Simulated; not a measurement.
# KHg: the cost of one run

Computed with an electronic-structure code (DFT PBE, scalar-relativistic, plane waves, PAW, unless a step's input says otherwise).

**1. The system as given**

Symmetry: P-6m2, No. 187, hexagonal system. Conventional cell: a = 4.358 Å, b = 4.358 Å, c = 4.250 Å, α = 90.00°, β = 90.00°, γ = 120.00°. K (site symmetry -6m2) is surrounded by 6 Hg at 3.29 Å. Hg (site symmetry -6m2) is surrounded by 6 K at 3.29 Å.

Coordinates:

```
CELL_PARAMETERS angstrom
4.35762 0.00000 0.00000
-2.17881 3.77381 0.00000
0.00000 0.00000 4.25019
ATOMIC_POSITIONS crystal
K 0.00000 0.00000 0.00000
Hg 0.66667 0.33333 0.50000
```

This is candidate A: tungsten carbide type (P-6m2, No. 187).

(A quick probe on a coarse mesh, which set the mesh and smearing, is not shown.)

**3. Full relaxation (candidate A)**

Input file input.yaml:

```yaml
crystal:
  lattice:
    - [4.3576155201, 0.0, 0.0]
    - [-2.17880776, 3.7738057403, 0.0]
    - [0.0, 0.0, 4.2501941745]
  atoms:
    - { symbol: K, position: [0.0, 0.0, 0.0] }
    - { symbol: Hg, position: [0.6666666667, 0.3333333333, 0.5] }
basis:
  ecutwfc: 420
kpoints:
  mp_grid: { grid: [12, 12, 14] }
hamiltonian:
  xc: pbe
scf:
  occupations: { method: gaussian, width: 0.1 }
output:
  forces: true
  stress: true
  eigenvalues: true
relax:
  adjacent_minimum: "off"
  f_tol: 0.01
  max_steps: 80
  cell: { stress_tol: 0.05 }
```

On the command line:

```sh
dft run input.yaml --threads 1 --pin off --max-ram 2560MiB --backend cpu --events-out ev --progress --plain --runs-dir out
```

**Question.** How long does this run take on 1 thread of AMD EPYC 9R45 (Zen 5), shared host, and how much memory does it need?

About 86 s, with a peak of 0.59 GiB.
